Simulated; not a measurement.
# SPW92/STO-6G (accuracy low) run of Cl2H2MoN2 (SMILES [NH]=[Mo](=[NH])([Cl])[Cl])

Wanted: a structure relaxation of Cl2H2MoN2. 

Program for the calculation: unnamed code.

## Step 1: Starting point

The species is Cl2H2MoN2 (7 atoms), typed as a singlet with charge 0. SMILES: `[NH]=[Mo](=[NH])([Cl])[Cl]`. The coordinates come from a PBE0-D4/def2-TZVP relaxation. The run starts from this shape.

Bond lengths: N1–Mo2 1.712 Å, Mo2–N3 1.712 Å, Mo2–Cl4 2.268 Å, Mo2–Cl5 2.268 Å, N1–H6 1.012 Å, N3–H7 1.012 Å. Angles: N1–Mo2–N3 108.8°, N1–Mo2–Cl4 107.9°, N1–Mo2–Cl5 107.9°, N3–Mo2–Cl4 107.9°, N3–Mo2–Cl5 107.9°, Cl4–Mo2–Cl5 116.2°, Mo2–N1–H6 152.7°, Mo2–N3–H7 152.8°.

## Step 2: A structure relaxation at SPW92/STO-6G (accuracy low)

job.yaml

```yaml
crystal:
  periodic: [false, false, false]
  atoms:
    - {symbol: N, position_ang: [-1.057100, 0.583300, 0.837700]}
    - {symbol: Mo, position_ang: [-0.089700, 0.062700, -0.475100]}
    - {symbol: N, position_ang: [1.282000, -0.755400, 0.140700]}
    - {symbol: Cl, position_ang: [-1.300800, -1.421300, -1.689100]}
    - {symbol: Cl, position_ang: [0.634900, 1.904800, -1.581700]}
    - {symbol: H, position_ang: [-1.261300, 0.670100, 1.825400]}
    - {symbol: H, position_ang: [1.853000, -1.112100, 0.896600]}
basis:
  gaussian:
    orbitals: STO-6G.json
total_charge: 0
hamiltonian:
  xc: {name: SPW92}
accuracy: low
relax:
  f_tol: 0.001
```

The basis set STO-6G is read from a file made from the Basis Set Exchange's data (not shown).

On the command line:

```console
$ dft run job.yaml --threads 1 --pin off --max-ram 2610MiB --events-out events.jsonl --progress --plain --runs-dir runs
```

Log, cut to the lines that bear on the results:

```text
Warning: RAYON_NUM_THREADS=1 ignored (pool sized by the plan → 1); use --threads N
[...]
Functional definition: SPW92
  name "SPW92"
[...]
766 factors; integrals over basis functions are off by at most 5.0e-5 eV
[...]
mean field -135474.90125922 eV, -4978.6107930900 hartree, gradient 2.3e-5 eV, S^2 0.000000; 0 other end points of the search recorded, 0 dependent functions left out
[...]
reference -135474.90129009 eV, -4978.6107942246 hartree; 46, 46 occupied and 11, 11 virtual orbitals, 766 factors
relax step   1: F+E_penalty+E_count = -135474.90125922 eV  Δ(F+E_penalty+E_count) = +0.000e0 eV  max|allowed force component| = 3.410e0 eV/Å  Δτ_max = 0.0000 Å  (28 SCF iters, accepted)
[...]
relax step   6: F+E_penalty+E_count = -135475.10771197 eV  Δ(F+E_penalty+E_count) = -2.490e-4 eV  max|allowed force component| = 2.280e-3 eV/Å  Δτ_max = 0.0112 Å  (28 SCF iters, accepted)
[...]
relax step   7: F+E_penalty+E_count = -135475.10771219 eV  Δ(F+E_penalty+E_count) = -2.199e-7 eV  max|allowed force component| = 4.281e-4 eV/Å  Δτ_max = 0.0001 Å  (17 SCF iters, accepted)
766 factors; integrals over basis functions are off by at most 4.7e-5 eV
[...]
mean field -135475.10771219 eV, -4978.6183800968 hartree, gradient 2.2e-5 eV, S^2 0.000000; 1 other end points of the search recorded, 0 dependent functions left out
[...]
reference -135475.10774330 eV, -4978.6183812399 hartree; 46, 46 occupied and 11, 11 virtual orbitals, 766 factors
Total energy: -135475.10774330 eV, -4978.6183812399 hartree
Atom 0 at    -1.043370     0.575758     0.822632 Å, force     0.000105     0.000040     0.000278 eV/Å
Atom 1 at    -0.089467     0.062558    -0.474364 Å, force    -0.000242    -0.000102     0.000154 eV/Å
Atom 2 at     1.264243    -0.744914     0.134659 Å, force     0.000428    -0.000090     0.000048 eV/Å
Atom 3 at    -1.276275    -1.385353    -1.675783 Å, force     0.000022     0.000102    -0.000029 eV/Å
Atom 4 at     0.615333     1.865192    -1.570780 Å, force    -0.000032    -0.000049    -0.000012 eV/Å
Atom 5 at    -1.320002     0.703860     1.840727 Å, force    -0.000030    -0.000007    -0.000325 eV/Å
Atom 6 at     1.910537    -1.145001     0.877409 Å, force    -0.000251     0.000106    -0.000115 eV/Å
Dipole moment:     0.171361    -0.126084     0.816421 e Å
```

It took 3 min on 1 thread of Intel Xeon at 2.50GHz (Skylake/Cascade Lake), shared host.

Step by step:

| step | energy from the first frame kept (eV) | largest force (eV/Å) |
| --- | --- | --- |
| 1 | 0.0000 | 3.8086 |
| 2 | -0.1827 | 0.6127 |
| 3 | -0.2032 | 0.1208 |
| 4 | -0.2055 | 0.2022 |
| 5 | -0.2062 | 0.0831 |
| 6 | -0.2065 | 0.0023 |
| 7 | -0.2065 | 0.0004 |

After the run. Bond lengths: N1–Mo2 1.690 Å, Mo2–N3 1.690 Å, Mo2–Cl4 2.224 Å, Mo2–Cl5 2.224 Å, N1–H6 1.063 Å, N3–H7 1.063 Å. Angles: N1–Mo2–N3 108.7°, N1–Mo2–Cl4 108.1°, N1–Mo2–Cl5 108.1°, N3–Mo2–Cl4 108.1°, N3–Mo2–Cl5 108.1°, Cl4–Mo2–Cl5 115.5°, Mo2–N1–H6 156.8°, Mo2–N3–H7 156.8°.

## Step 3: Summary of results

At SPW92/STO-6G (accuracy low):

```
               quantity           value
total energy at the end  -4978.61838 Eh
          dipole moment          4.05 D
```

At the final geometry: Bond lengths: N1–Mo2 1.690 Å, Mo2–N3 1.690 Å, Mo2–Cl4 2.224 Å, Mo2–Cl5 2.224 Å, N1–H6 1.063 Å, N3–H7 1.063 Å. Angles: N1–Mo2–N3 108.7°, N1–Mo2–Cl4 108.1°, N1–Mo2–Cl5 108.1°, N3–Mo2–Cl4 108.1°, N3–Mo2–Cl5 108.1°, Cl4–Mo2–Cl5 115.5°, Mo2–N1–H6 156.8°, Mo2–N3–H7 156.8°. The optimisation took 6 steps and changed the energy by -0.206 eV. The accuracy setting is loose, so the last digits carry no meaning. Relativity is left out although the molecule holds a heavy atom.
